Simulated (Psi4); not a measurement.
# BNH2Cl2 (SMILES NB(Cl)Cl): HF/def2-SVPD

Aim: the vertical ionisation energy of BNH2Cl2 at HF/def2-SVPD, from 2 runs. 

The calculation is run with Psi4 1.11.

2 further runs of the same task are left out: 2 set aside as unsound or not needed.

## 1. The molecule

The species is BNH2Cl2 (6 atoms), meant as a singlet with charge 0. SMILES: `NB(Cl)Cl`. Geometry: relaxed at PBE0-D4/def2-TZVP.

Bond lengths: N1–B2 1.384 Å, B2–Cl3 1.761 Å, B2–Cl4 1.761 Å, N1–H5 1.005 Å, N1–H6 1.005 Å. Angles: N1–B2–Cl3 120.3°, N1–B2–Cl4 120.3°, Cl3–B2–Cl4 119.5°, B2–N1–H5 122.3°, B2–N1–H6 122.3°, H5–N1–H6 115.3°.

## 2. Energy and gradient at HF/def2-SVPD

The input, bcl2h2n.py:

```python
import psi4

psi4.set_memory(1600000000)
psi4.set_num_threads(1)
psi4.set_output_file('output.dat', False)

geom = psi4.geometry("""
0 1
N      0.479500     0.537500     0.353200
B     -0.329000    -0.400500    -0.264400
Cl    -2.038200    -0.065500    -0.525000
Cl     0.342900    -1.939100    -0.796300
H      1.458300     0.378700     0.517300
H      0.128700     1.425000     0.668800
symmetry c1
""")

psi4.set_options(dict(puream=True, e_convergence=1e-09, d_convergence=1e-08, scf_type='pk'))

energy_value, wavefunction = psi4.gradient("scf/def2-SVPD", return_wfn=True)
psi4.oeprop(wavefunction, "DIPOLE", "MAYER_INDICES", "LOWDIN_CHARGES", title="SCF")
print('gradient / Eh bohr^-1')
print(energy_value.np.round(6))
print(f'energy = {wavefunction.energy():.10f} Eh')
```

Run with:

```
$ python bcl2h2n.py
```

output.dat:

```text
[...]
  Running in c1 symmetry.
[...]
  Nuclear repulsion =  182.134356758562745
[...]
  Multiplicity = 1
[...]
  Nalpha       = 24
  Nbeta        = 24
[...]
    Number of basis functions: 110
[...]
   @RHF iter   1:  -999.02796930284967   -3.19871e-01   3.68735e-03 DIIS/ADIIS
[...]
   @RHF iter  11:  -999.11020698403001   -2.25100e-11   9.62289e-09 DIIS
[...]
    Orbital Energies [Eh]
    ---------------------
    Doubly Occupied:
       1A   -104.804906     2A   -104.804871     3A    -15.587747
       4A    -10.566301     5A    -10.566287     6A     -8.041112
       7A     -8.041096     8A     -8.038734     9A     -8.038725
      10A     -8.038444    11A     -8.038434    12A     -7.717925
      13A     -1.197377    14A     -1.118974    15A     -1.094736
      16A     -0.737077    17A     -0.719321    18A     -0.621125
      19A     -0.552537    20A     -0.537391    21A     -0.482233
      22A     -0.464790    23A     -0.450280    24A     -0.443044
[...]
  @RHF Final Energy:  -999.11020698403001
   => Energetics <=
    Nuclear Repulsion Energy =            182.1343567585627454
    One-Electron Energy =               -1741.0821900465907675
    Two-Electron Energy =                 559.8376263039980358
    Total Energy =                       -999.1102069840300146
[...]
  -Total Gradient:
     Atom            X                  Y                   Z
    ------   -----------------  -----------------  -----------------
       1       -0.004093211578    -0.004832298711    -0.003163137446
       2       -0.006668268058    -0.007709140733    -0.005078674860
       3        0.009530558604    -0.001639884132     0.001555036741
       4       -0.003504061585     0.008610891443     0.003037163139
       5        0.007717571403    -0.001442352253     0.001207747384
       6       -0.002982588790     0.007012784379     0.002441865044
[...]
 Multipole Moments:
 ------------------------------------------------------------------------------------
     Multipole            Electronic (a.u.)      Nuclear  (a.u.)        Total (a.u.)
 ------------------------------------------------------------------------------------
 L = 1.  Multiply by 2.5417464519 to convert [e a0] to [Debye]
 Dipole X            :         -2.1843157            2.8383354            0.6540197
 Dipole Y            :         -2.5341476            3.2931553            0.7590077
 Dipole Z            :         -1.6685338            2.1682126            0.4996789
 Magnitude           :                                                    1.1196041
[...]
```

On the terminal:

```text
gradient / Eh bohr^-1
[[-0.004093 -0.004832 -0.003163]
 [-0.006668 -0.007709 -0.005079]
 [ 0.009531 -0.00164   0.001555]
 [-0.003504  0.008611  0.003037]
 [ 0.007718 -0.001442  0.001208]
 [-0.002983  0.007013  0.002442]]
energy = -999.1102069840 Eh
```

Wall time 13 s (1 thread of Intel Xeon Platinum 8259CL at 2.50GHz (Skylake/Cascade Lake), shared host); peak memory 0.46 GiB.

## 3. The doublet cation at the same level

The input, run.py:

```python
import psi4

psi4.set_memory('1600 MB')
psi4.set_num_threads(1)
psi4.set_output_file('psi4.out', False)

mol = psi4.geometry("""
1 2
N      0.90612368     1.01572779     0.66745127
B     -0.62171990    -0.75683531    -0.49964359
Cl    -3.85163979    -0.12377706    -0.99210622
Cl     0.64798709    -3.66436793    -1.50478891
H      2.75578761     0.71563928     0.97755532
H      0.24320775     2.69285973     1.26384883
units bohr
symmetry c1
no_reorient
no_com
""")

psi4.set_options({
    'reference': 'uhf',
    'puream': True,
    'e_convergence': 1e-09,
    'd_convergence': 1e-08,
    'scf_type': 'pk',
    'maxiter': 200,
})

result, w = psi4.gradient("hf/def2-SVPD", return_wfn=True)
psi4.oeprop(w, "MULLIKEN_CHARGES", "WIBERG_LOWDIN_INDICES", "DIPOLE")
print('gradient / Eh bohr^-1')
print(result.np.round(6))
print(f'energy = {w.energy():.10f} Eh')
```

Run with:

```
$ python run.py
```

psi4.out (excerpt; [...] marks lines left out):

```text
[...]
  Running in c1 symmetry.
[...]
  Nuclear repulsion =  182.134356717074041
[...]
  Multiplicity = 2
[...]
  Nalpha       = 24
  Nbeta        = 23
[...]
    Number of basis functions: 110
[...]
   @UHF iter   1:  -998.59875496826635    1.09343e-01   3.81320e-03 ADIIS/DIIS
[...]
   @UHF iter  19:  -998.69913327497125   -7.38964e-12   5.09530e-09 DIIS
[...]
   @S^2 Observed:                7.834585916E-01
[...]
  @UHF Final Energy:  -998.69913327497125
   => Energetics <=
    Nuclear Repulsion Energy =            182.1343567170740414
    One-Electron Energy =               -1728.3356107459289888
    Two-Electron Energy =                 547.5021207538836734
    Total Energy =                       -998.6991332749712456
  UHF NO Occupations:
  HONO-2 :   22  A 1.9986654
  HONO-1 :   23  A 1.9860055
[...]
  -Total Gradient:
     Atom            X                  Y                   Z
    ------   -----------------  -----------------  -----------------
       1        0.015112880436     0.017445150862     0.011506538331
       2       -0.042441618156    -0.049203182703    -0.032402760045
       3        0.009290832256     0.019946985233     0.011230286254
       4        0.018717598119     0.012521311548     0.010152232227
       5        0.003062790466    -0.003049751823    -0.000638206763
       6       -0.003742483122     0.002339486876     0.000151909996
[...]
 Multipole Moments:
 ------------------------------------------------------------------------------------
     Multipole            Electronic (a.u.)      Nuclear  (a.u.)        Total (a.u.)
 ------------------------------------------------------------------------------------
 L = 1.  Multiply by 2.5417464519 to convert [e a0] to [Debye]
 Dipole X            :         47.6414926          -48.2288343           -0.5873416
 Dipole Y            :         56.9475363          -57.6640478           -0.7165115
 Dipole Z            :         37.5586262          -38.0318721           -0.4732459
 Magnitude           :                                                    1.0403464
[...]
  Mulliken Charges: (a.u.)
   Center  Symbol    Alpha    Beta     Spin     Total
       1     N     3.51344  3.50458  0.00886 -0.01802
       2     B     1.83880  2.04883 -0.21003  1.11237
       3    CL     8.86384  8.26615  0.59769 -0.12999
[...]
```

Standard output:

```text
gradient / Eh bohr^-1
[[ 0.015113  0.017445  0.011507]
 [-0.042442 -0.049203 -0.032403]
 [ 0.009291  0.019947  0.01123 ]
 [ 0.018718  0.012521  0.010152]
 [ 0.003063 -0.00305  -0.000638]
 [-0.003742  0.002339  0.000152]]
energy = -998.6991332750 Eh
```

Wall time 14 s (1 thread of Intel Xeon Platinum 8259CL at 2.50GHz (Skylake/Cascade Lake), shared host); peak memory 0.47 GiB.

## 4. Summary of results

Level: HF/def2-SVPD.

```
                                          quantity          value
                     singlet BNH2Cl2: total energy  -999.11021 Eh
                    singlet BNH2Cl2: dipole moment         2.85 D
                      singlet BNH2Cl2: HOMO energy      -12.06 eV
                      singlet BNH2Cl2: LUMO energy        1.56 eV
                    singlet BNH2Cl2: HOMO–LUMO gap       13.62 eV
         singlet BNH2Cl2: largest force on an atom     0.586 eV/Å
                      doublet cation: total energy  -998.69913 Eh
doublet cation: HOMO energy (highest over α and β)      -17.10 eV
 doublet cation: LUMO energy (lowest over α and β)      -10.14 eV
                              doublet cation: ⟨S²⟩          0.783
          doublet cation: largest force on an atom     3.734 eV/Å
vertical ionisation energy (to the doublet cation)      11.186 eV
```

In words: Removing an electron at fixed nuclei costs 11.19 eV (1079 kJ/mol). The largest force (singlet BNH2Cl2) is 0.59 eV/Å: the shape isn't a stationary point for this species at this level. The negative HOMO energy of the first species, 12.06 eV, lies 0.87 eV above that difference. Mulliken charges (doublet cation) run from -0.13 on Cl4 to +1.11 on B2; in a basis this large or diffuse they mean little.
